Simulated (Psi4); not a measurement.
# AlBrCl (SMILES [Cl][Al][Br]) at UCAM-B3LYP/aug-pcseg-2 (density fitting, sweep point 3)

What is the energy change on altering one bond length of AlBrCl at UCAM-B3LYP/aug-pcseg-2 (density fitting, sweep point 3)? 

The calculation is run with Psi4 1.11.

**1. Starting point**

The species is AlBrCl (3 atoms), meant as a doublet with charge 0. As SMILES, `[Cl][Al][Br]`. The coordinates come from a PBE0-D4/def2-TZVP relaxation.

Bond lengths: Cl1–Al2 2.102 Å, Al2–Br3 2.266 Å. Angles: Cl1–Al2–Br3 118.9°.

**2. A single-point energy at UCAM-B3LYP/aug-pcseg-2 (density fitting, sweep point 3)**

File run.py:

```python
import psi4

psi4.set_memory(1600000000)
psi4.set_num_threads(1)
psi4.set_output_file('output.dat', False)

molecule = psi4.geometry("""
0 2
Cl     0.439900     1.761100     0.423900
Al    -0.648100     0.131300    -0.337700
Br     0.197100    -1.957200    -0.099400
units angstrom
symmetry c1
""")

options = {'basis': 'aug-pcseg-2', 'reference': 'uks', 'puream': True, 'scf_type': 'df', 'dft_radial_points': 99, 'dft_spherical_points': 590, 'maxiter': 150}
psi4.set_options(options)

E = psi4.energy("CAM-B3LYP")
print(f'CAM-B3LYP energy: {E:.10f} Eh')
```

Started as:

```console
$ python run.py
```

output.dat:

```text
[...]
  Running in c1 symmetry.
[...]
  Nuclear repulsion =  245.578057614561999
[...]
  Multiplicity = 2
[...]
  Nalpha       = 33
  Nbeta        = 32
[...]
    Number of basis functions: 159
[...]
   @DF-UKS iter   1: -3276.80923251984268   -1.49323e+00   7.70499e-03 ADIIS/DIIS
[...]
   @DF-UKS iter   8: -3277.11404395665659   -5.25410e-07   9.85868e-07 DIIS
[...]
   @S^2 Observed:                7.523148873E-01
[...]
    Orbital Energies [Eh]
    ---------------------
    Alpha Occupied:
       1A   -482.820337     2A   -101.579577     3A    -62.495867
       4A    -56.308609     5A    -56.306965     6A    -56.306727
       7A    -56.158332     8A     -9.526848     9A     -8.758205
      10A     -7.286340    11A     -7.282547    12A     -7.282056
      13A     -6.585837    14A     -6.580922    15A     -6.580164
      16A     -4.275916    17A     -2.829834    18A     -2.827668
      19A     -2.825459    20A     -2.702955    21A     -2.701613
      22A     -2.701010    23A     -2.697205    24A     -2.697177
      25A     -0.906224    26A     -0.860026    27A     -0.510775
      28A     -0.441866    29A     -0.414106    30A     -0.412748
      31A     -0.378984    32A     -0.374409    33A     -0.287742
[...]
  @DF-UKS Final Energy: -3277.11404395665659
   => Energetics <=
    Nuclear Repulsion Energy =            245.5780576145619989
    One-Electron Energy =               -5046.1177681349217892
    Two-Electron Energy =                1630.8950222059563657
    DFT Exchange-Correlation Energy =    -107.4693556422528076
    Empirical Dispersion Energy =           0.0000000000000000
    VV10 Nonlocal Energy =                  0.0000000000000000
    Total Energy =                      -3277.1140439566561327
[...]
 Multipole Moments:
 ------------------------------------------------------------------------------------
     Multipole            Electronic (a.u.)      Nuclear  (a.u.)        Total (a.u.)
 ------------------------------------------------------------------------------------
 L = 1.  Multiply by 2.5417464519 to convert [e a0] to [Debye]
 Dipole X            :         -0.4785120           -0.1342172           -0.6127292
 Dipole Y            :         -8.2117304            8.2814598            0.0697295
 Dipole Z            :          0.0000000           -0.0000000            0.0000000
 Magnitude           :                                                    0.6166841
[...]
```

On the terminal:

```text
CAM-B3LYP energy: -3277.1140439567 Eh
```

Run time: 16 s. Hardware: 1 thread of Intel Xeon Platinum 8488C (Sapphire Rapids), shared host; peak memory 1.2 GiB.

**3. The distorted shape at the same level**

File run.py:

```python
import psi4

psi4.set_memory(1600000000)
psi4.set_num_threads(1)
psi4.set_output_file('psi4.out', False)

geom = psi4.geometry("""
0 2
Cl    -0.236262     3.431904     0.233260
Al    -1.324262     1.802104    -0.528340
Br     0.197100    -1.957200    -0.099400
symmetry c1
""")

options = {'basis': 'aug-pcseg-2', 'reference': 'uks', 'puream': True, 'scf_type': 'df', 'dft_radial_points': 99, 'dft_spherical_points': 590, 'maxiter': 150}
psi4.set_options(options)

E = psi4.energy("cam-b3lyp")
print('E =', round(E, 9))
```

Started as:

```console
$ python run.py
```

psi4.out:

```text
[...]
  Running in c1 symmetry.
[...]
  Nuclear repulsion =  172.794990904351550
[...]
  Multiplicity = 2
[...]
  Nalpha       = 33
  Nbeta        = 32
[...]
    Number of basis functions: 159
[...]
   @DF-UKS iter   1: -3276.54027178876504   -1.61034e+00   8.20480e-03 ADIIS/DIIS
[...]
   @DF-UKS iter  20: -3277.02917952142298   -2.42637e-07   3.39395e-07 DIIS
[...]
   @S^2 Observed:                7.606538679E-01
[...]
    Orbital Energies [Eh]
    ---------------------
    Alpha Occupied:
       1A   -482.841841     2A   -101.574129     3A    -62.515383
       4A    -56.332412     5A    -56.325175     6A    -56.325174
       7A    -56.138172     8A     -9.522080     9A     -8.777564
      10A     -7.279865    11A     -7.278095    12A     -7.278070
      13A     -6.615085    14A     -6.595212    15A     -6.595210
      16A     -4.254334    17A     -2.807053    18A     -2.806909
      19A     -2.803029    20A     -2.728929    21A     -2.724048
      22A     -2.724046    23A     -2.709394    24A     -2.709393
      25A     -0.900875    26A     -0.862170    27A     -0.489893
      28A     -0.420947    29A     -0.407865    30A     -0.407572
      31A     -0.374493    32A     -0.374476    33A     -0.316691
[...]
  @DF-UKS Final Energy: -3277.02917952142298
   => Energetics <=
    Nuclear Repulsion Energy =            172.7949909043515504
    One-Electron Energy =               -4900.3881966138942516
    Two-Electron Energy =                1557.9504038919037612
    DFT Exchange-Correlation Energy =    -107.3863777037846177
    Empirical Dispersion Energy =           0.0000000000000000
    VV10 Nonlocal Energy =                  0.0000000000000000
    Total Energy =                      -3277.0291795214229751
[...]
 Multipole Moments:
 ------------------------------------------------------------------------------------
     Multipole            Electronic (a.u.)      Nuclear  (a.u.)        Total (a.u.)
 ------------------------------------------------------------------------------------
 L = 1.  Multiply by 2.5417464519 to convert [e a0] to [Debye]
 Dipole X            :          1.3656660           -1.9662277           -0.6005617
 Dipole Y            :        -12.5571520           12.7672749            0.2101229
 Dipole Z            :         -0.0000000            0.0000000           -0.0000000
 Magnitude           :                                                    0.6362594
[...]
```

The script printed:

```text
E = -3277.029179521
```

Run time: 30 s. Hardware: 1 thread of Intel Xeon Platinum 8488C (Sapphire Rapids), shared host; peak memory 1.1 GiB.

**4. Summary of results**

At UCAM-B3LYP/aug-pcseg-2 (density fitting, sweep point 3):

```
                                                           quantity           value
                                          first shape: total energy  -3277.11404 Eh
                                         first shape: dipole moment          1.57 D
                    first shape: HOMO energy (highest over α and β)        -7.83 eV
                     first shape: LUMO energy (lowest over α and β)        -2.63 eV
                                                  first shape: ⟨S²⟩           0.752
                                      distorted shape: total energy  -3277.02918 Eh
                                     distorted shape: dipole moment          1.62 D
                distorted shape: HOMO energy (highest over α and β)        -8.45 eV
                 distorted shape: LUMO energy (lowest over α and β)        -4.76 eV
                                              distorted shape: ⟨S²⟩           0.761
energy change with the Al2–Br3 bond stretched from 2.266 to 4.078 Å        2.309 eV
```

With the Al2–Br3 bond stretched from 2.266 to 4.078 Å the energy rises by 2.31 eV (53 kcal/mol). The first shape isn't relaxed at this level, so the change isn't measured from a minimum.
